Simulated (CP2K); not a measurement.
# C3H4BCl (SMILES BC1(Cl)C=C1) at GFN1-xTB

What is the energy change on altering one bond length of C3H4BCl at GFN1-xTB? 

The calculation is run with CP2K 2026.2.

2 further runs of the same task are left out: 1 that didn't finish, 1 set aside as unsound or not needed.

## Step 1: The molecule

C3H4BCl has 9 atoms, charge 0, and is taken as a singlet. SMILES: `BC1(Cl)C=C1`. The coordinates come from a GFN2-xTB relaxation.

Bond lengths: B1–C2 1.529 Å, C2–Cl3 1.812 Å, C2–C4 1.520 Å, C2–C5 1.520 Å, C4–C5 1.290 Å, B1–H6 1.165 Å, B1–H7 1.168 Å, C4–H8 1.061 Å, C5–H9 1.061 Å. Some angles: B1–C2–Cl3 117.6°, B1–C2–C4 123.3°, B1–C2–C5 123.2°, Cl3–C2–C4 112.7°, Cl3–C2–C5 112.6°, C4–C2–C5 50.2°, C2–C4–C5 64.9°, C2–C5–C4 64.9°, C2–B1–H6 121.4°, C2–B1–H7 117.2°.

## Step 2: The energy at GFN1-xTB

The input, calc.inp:

```
&GLOBAL
  PROJECT_NAME calc
  RUN_TYPE ENERGY
  PRINT_LEVEL MEDIUM
&END GLOBAL

&FORCE_EVAL
  METHOD QS
  &DFT
    CHARGE 0
    MULTIPLICITY 1
    &QS
      METHOD XTB
      EPS_DEFAULT 1.0E-10
      &XTB
        GFN_TYPE 1
        CHECK_ATOMIC_CHARGES F
      &END XTB
    &END QS
    &POISSON
      PERIODIC NONE
      POISSON_SOLVER ANALYTIC
    &END POISSON
    &SCF
      SCF_GUESS ATOMIC
      EPS_SCF 1.0E-06
      MAX_SCF 30
      &OT ON
        MINIMIZER DIIS
        PRECONDITIONER FULL_ALL
      &END OT
      &OUTER_SCF
        EPS_SCF 1.0E-06
        MAX_SCF 5
      &END OUTER_SCF
    &END SCF
    &PRINT
      &MOMENTS
        PERIODIC F
        REFERENCE COM
        MAX_MOMENT 1
      &END MOMENTS
      &MO_CUBES
        NLUMO 1
        NHOMO -1
        WRITE_CUBE F
      &END MO_CUBES
      &HIRSHFELD OFF
      &END HIRSHFELD
    &END PRINT
  &END DFT
  &SUBSYS
    &CELL
      ABC [angstrom] 19.1 19 19.7
      PERIODIC NONE
    &END CELL
    &COORD
      B      0.291130     0.637730    -1.303110
      C      0.395380    -0.016150     0.075330
      Cl     2.052450    -0.253580     0.767860
      C     -0.607620    -1.033740     0.594240
      C     -0.670650     0.129290     1.148340
      H      1.240320     0.976160    -1.887810
      H     -0.780670     0.788270    -1.742710
      H     -0.881530    -2.052980     0.488770
      H     -1.038800     0.825000     1.859100
    &END COORD
    &TOPOLOGY
      &CENTER_COORDINATES
      &END CENTER_COORDINATES
    &END TOPOLOGY
  &END SUBSYS
&END FORCE_EVAL
```

The run is started by

```console
$ OMP_NUM_THREADS=1 cp2k.psmp calc.inp > calc.out
```

The log of the run:

```text
CP2K| version string:                                       CP2K version 2026.2
[...]
 GLOBAL| Method name                                                        CP2K
[...]
 GLOBAL| Run type                                                         ENERGY
[...]
                             - Atoms:                                          9
[...]
                             - Spherical basis functions:                     33
[...]
 Number of electrons:                                                         26
[...]
     1 OT DIIS     0.15E+00    0.0     0.01777137       -14.0086258319 -1.40E+01
[...]
     9 OT DIIS     0.15E+00    0.0     0.00000024       -14.0171793455 -3.45E-11
  *** SCF run converged in     9 steps ***
[...]
 TB_DIPOLE| Moment [Debye]         -2.53856739      -0.20068190       0.12270405
 TB_DIPOLE| Derivative [a.u.]       0.00000000       0.00000000       0.00000000
[...]
 ENERGY| Total FORCE_EVAL ( QS ) energy [hartree]            -14.017179345471282
[...]
```

Run time: 0.6 s. Hardware: 1 thread of Arm Neoverse N1, shared host; peak memory 0.15 GiB.

## Step 3: The distorted shape, same level

The input, calc.inp:

```
&FORCE_EVAL
  METHOD Quickstep
  &DFT
    &QS
      METHOD XTB
      EPS_DEFAULT 1.0E-10
      &XTB
        GFN_TYPE 1
        CHECK_ATOMIC_CHARGES F
      &END XTB
    &END QS
    &POISSON
      PERIODIC NONE
      POISSON_SOLVER ANALYTIC
    &END POISSON
    &SCF
      SCF_GUESS ATOMIC
      EPS_SCF 1.0E-06
      MAX_SCF 30
      &OT
        MINIMIZER DIIS
        PRECONDITIONER FULL_ALL
      &END OT
      &OUTER_SCF
        EPS_SCF 1.0E-06
        MAX_SCF 5
      &END OUTER_SCF
    &END SCF
    &PRINT
      &MOMENTS
        PERIODIC F
        REFERENCE COM
        MAX_MOMENT 1
      &END MOMENTS
      &MO_CUBES
        NLUMO 1
        NHOMO -1
        WRITE_CUBE F
      &END MO_CUBES
      &HIRSHFELD OFF
      &END HIRSHFELD
    &END PRINT
  &END DFT
  &SUBSYS
    &CELL
      ABC 19.5 19.6 20.5
      PERIODIC NONE
    &END CELL
    &COORD
      B      0.659293    -0.058005    -2.013895
      C      0.763543    -0.711885    -0.635455
      Cl     2.420613    -0.949315     0.057075
      C     -0.239457    -1.729475    -0.116545
      C     -0.302487    -0.566445     0.437555
      H      1.608483     0.280425    -2.598595
      H     -0.412507     0.092535    -2.453495
      H     -0.513367    -2.748715    -0.222015
      H     -1.038800     0.825000     1.859100
    &END COORD
    &TOPOLOGY
      &CENTER_COORDINATES
      &END CENTER_COORDINATES
    &END TOPOLOGY
  &END SUBSYS
&END FORCE_EVAL

&GLOBAL
  PROJECT_NAME calc
  RUN_TYPE ENERGY
  PRINT_LEVEL MEDIUM
&END GLOBAL
```

The run is started by

```console
$ OMP_NUM_THREADS=1 cp2k.psmp -i calc.inp -o calc.out
```

The log of the run:

```text
CP2K| version string:                                       CP2K version 2026.2
[...]
 GLOBAL| Method name                                                        CP2K
[...]
 GLOBAL| Run type                                                         ENERGY
[...]
                             - Atoms:                                          9
[...]
                             - Spherical basis functions:                     33
[...]
 Number of electrons:                                                         26
[...]
     1 OT DIIS     0.15E+00    0.0     0.03451787       -13.8450670863 -1.38E+01
[...]
    10 OT DIIS     0.15E+00    0.0     0.00000070       -13.8615555606 -3.59E-10
  *** SCF run converged in    10 steps ***
[...]
 TB_DIPOLE| Moment [Debye]         -2.08473630      -0.20036223      -0.11341389
 TB_DIPOLE| Derivative [a.u.]       0.00000000       0.00000000       0.00000000
[...]
 ENERGY| Total FORCE_EVAL ( QS ) energy [hartree]            -13.861555560568716
[...]
```

Wall time 0.62 s (1 thread of Arm Neoverse N1, shared host); peak memory 0.15 GiB.

## Step 4: What came out

Level: GFN1-xTB.

| quantity | value |
| --- | --- |
| first shape: total energy | -14.01718 Eh |
| first shape: dipole moment (from atomic charges alone) | 2.55 D |
| first shape: HOMO energy | -11.87 eV |
| first shape: dispersion energy | -8.24 kJ/mol |
| distorted shape: total energy | -13.86156 Eh |
| distorted shape: dipole moment (from atomic charges alone) | 2.10 D |
| distorted shape: HOMO energy | -11.83 eV |
| distorted shape: dispersion energy | -8.50 kJ/mol |
| energy change with the C5–H9 bond stretched from 1.061 to 2.121 Å | 4.235 eV |

**Reading.** With the C5–H9 bond stretched from 1.061 to 2.121 Å the energy rises by 4.23 eV (98 kcal/mol). The first shape isn't relaxed at this level, so the change isn't measured from a minimum. The dipole (first shape) comes from point charges on the atoms alone, without atomic dipoles, so it is partial. The dipole (distorted shape) comes from point charges on the atoms alone, without atomic dipoles, so it is partial.
